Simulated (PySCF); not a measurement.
# C7H8 (Quadricyclane): levels of theory compared

Aim: a comparison of 4 runs (HF/3-21G, B3LYP/6-31G*, CAM-B3LYP/6-31G*, M06-2X/6-31G*) of C7H8 (Quadricyclane). 

Program for the calculation: PySCF 2.14.0.

1 further run of the same task is left out (set aside as unsound or not needed).

## 1. The molecule

C7H8 has 15 atoms, charge 0, and is taken as a singlet. SMILES: `C1C2C3C2C2C1C32`. The shape is that of a PBE0-D4/def2-TZVP optimisation. This is one conformer, not always the lowest.

Some bond lengths: C1–C2 1.506 Å, C2–C3 1.507 Å, C2–C4 1.507 Å, C3–C4 1.506 Å, C4–C5 1.538 Å, C1–C6 1.506 Å, C5–C6 1.507 Å, C3–C7 1.538 Å, C5–C7 1.506 Å, C6–C7 1.507 Å, C1–H8 1.094 Å, C1–H9 1.094 Å, C2–H10 1.083 Å, C3–H11 1.080 Å, C4–H12 1.080 Å, C5–H13 1.080 Å. Some angles: C1–C2–C3 110.6°, C1–C2–C4 110.6°, C3–C2–C4 60.0°, C2–C1–C6 98.7°, C2–C3–C4 60.0°, C2–C3–C7 104.4°, C4–C3–C7 90.0°, C2–C4–C3 60.0°, C2–C4–C5 104.4°, C3–C4–C5 90.0°.

## 2. The energy at HF/3-21G (run 1)

run.py

```python
from pyscf import gto, scf

system = gto.M(
    atom='''
C     -0.644260    -0.413460     1.245220
C      0.666190    -0.832090     0.633340
C      0.581190    -0.808760    -0.870740
C      1.279220     0.307050    -0.139050
C      0.096850     1.243890    -0.439770
C     -1.090450     0.559810     0.186650
C     -0.601210     0.128070    -1.171390
H     -1.337360    -1.252780     1.355620
H     -0.512640     0.065510     2.220060
H      1.319210    -1.552700     1.109270
H      0.991480    -1.569100    -1.519500
H      2.327750     0.566920    -0.118850
H      0.143570     2.297530    -0.674350
H     -2.026820     1.098580     0.258410
H     -1.192740     0.161490    -2.074900
''',
    charge=0,
    max_memory=1860,
    verbose=4,
    spin=0,
    basis='3-21g',
)

mf = scf.RHF(system)
mf.conv_tol = 1e-10
mf.kernel()
if not mf.converged:
    mf = mf.newton().run(mf.mo_coeff, mf.mo_occ)

energy = mf.e_tot
print('E = %.10f Eh' % energy)
```

Launch:

```sh
$ OMP_NUM_THREADS=1 python run.py
```

Log:

```text
PySCF version 2.14.0

[... 67 lines left out ...]
converged SCF energy = -268.102922441621
E = -268.1029224416 Eh
```

Wall time 1.4 s (1 thread of Intel Xeon at 2.70GHz, shared host); peak memory 0.14 GiB.

## 3. The energy at B3LYP/6-31G(d) (spherical functions) (run 2)

calc.py

```python
# Quadricyclane
from pyscf import gto, dft

molecule = gto.M(
    atom='''
C     -1.217475    -0.781326     2.353125
C      1.258917    -1.572422     1.196839
C      1.098290    -1.528335    -1.645460
C      2.417375     0.580240    -0.262766
C      0.183020     2.350611    -0.831045
C     -2.060652     1.057888     0.352717
C     -1.136122     0.242017    -2.213606
H     -2.527244    -2.367411     2.561751
H     -0.968749     0.123796     4.195305
H      2.492946    -2.934178     2.096216
H      1.873626    -2.965169    -2.871439
H      4.398810     1.071324    -0.224594
H      0.271308     4.341702    -1.274337
H     -3.830135     2.076015     0.488324
H     -2.253952     0.305172    -3.920993
''',
    verbose=3,
    max_memory=1860,
    unit='bohr',
    spin=0,
    charge=0,
    basis='6-31g*',
)

myscf = dft.RKS(molecule, xc='b3lyp')
myscf.conv_tol = 1e-10
myscf.grids.level = 5
myscf.kernel()
if not myscf.converged:
    myscf = myscf.newton().run(myscf.mo_coeff, myscf.mo_occ)

etot = myscf.e_tot
print('Final energy', etot)
```

Launch:

```sh
$ OMP_NUM_THREADS=1 python calc.py
```

Log:

```text
converged SCF energy = -271.439491622476
Final energy -271.4394916224762
```

It took 37 s on 1 thread of Intel Xeon at 2.70GHz, shared host; peak memory 0.63 GiB.

Run 3 isn't shown in full; the table further down has it.

## 4. The energy at M06-2X/6-31G(d) (spherical functions) (run 4)

input.py

```python
from pyscf import gto, dft

molecule = gto.Mole()
molecule.atom = '''
C     -1.217475    -0.781326     2.353125
C      1.258917    -1.572422     1.196839
C      1.098290    -1.528335    -1.645460
C      2.417375     0.580240    -0.262766
C      0.183020     2.350611    -0.831045
C     -2.060652     1.057888     0.352717
C     -1.136122     0.242017    -2.213606
H     -2.527244    -2.367411     2.561751
H     -0.968749     0.123796     4.195305
H      2.492946    -2.934178     2.096216
H      1.873626    -2.965169    -2.871439
H      4.398810     1.071324    -0.224594
H      0.271308     4.341702    -1.274337
H     -3.830135     2.076015     0.488324
H     -2.253952     0.305172    -3.920993
'''
molecule.verbose = 3
molecule.unit = 'bohr'
molecule.basis = '6-31g*'
molecule.max_memory = 1860
molecule.build()

mf = dft.RKS(molecule, xc='m06-2x')
mf.grids.level = 5
mf.conv_tol = 1e-10
mf.kernel()
if not mf.converged:
    mf = mf.newton().run(mf.mo_coeff, mf.mo_occ)

e_final = mf.e_tot
print('E(%s) = %.9f' % ('M06-2X', e_final))
```

Launch:

```sh
$ OMP_NUM_THREADS=1 python input.py
```

Log:

```text
converged SCF energy = -271.330830394156
E(M06-2X) = -271.330830394
```

Run time: 68 s. Hardware: 1 thread of Intel Xeon at 2.70GHz, shared host; peak memory 0.69 GiB.

## 5. All runs side by side

| run | level | integration grid | energy (Eh) | dipole moment (D) | HOMO energy (eV) | LUMO energy (eV) | wall time |
| --- | --- | --- | --- | --- | --- | --- | --- |
| 1 | HF/3-21G | – | -268.102922 | 0.05 | -9.14 | 7.18 | 1.4 s |
| 2 | B3LYP/6-31G* (spherical functions) | 5 | -271.439492 | 0.05 | -5.86 | 2.70 | 37 s |
| 3 | CAM-B3LYP/6-31G* (spherical functions) | 5 | -271.282529 | 0.04 | -7.46 | 4.09 | 75 s |
| 4 | M06-2X/6-31G* (spherical functions) | 5 | -271.330830 | 0.04 | -7.28 | 3.85 | 68 s |

## 6. Outcome

| quantity | value |
| --- | --- |
| run 4: total energy | -271.33083 Eh |
| run 4: dipole moment | 0.04 D |
| run 4: HOMO energy | -7.28 eV |
| run 4: LUMO energy | 3.85 eV |
| run 4: HOMO–LUMO gap | 11.13 eV |

**Reading.** The dipole moment (its size) runs from 0.04 D (CAM-B3LYP/6-31G*) to 0.05 D (HF/3-21G). The two ends differ in method and basis. The HOMO–LUMO gap runs from 8.56 eV (B3LYP/6-31G*) to 16.32 eV (HF/3-21G). Totals of different functionals can't be ranked against each other. All runs together took 3 min, the longest 75 s.
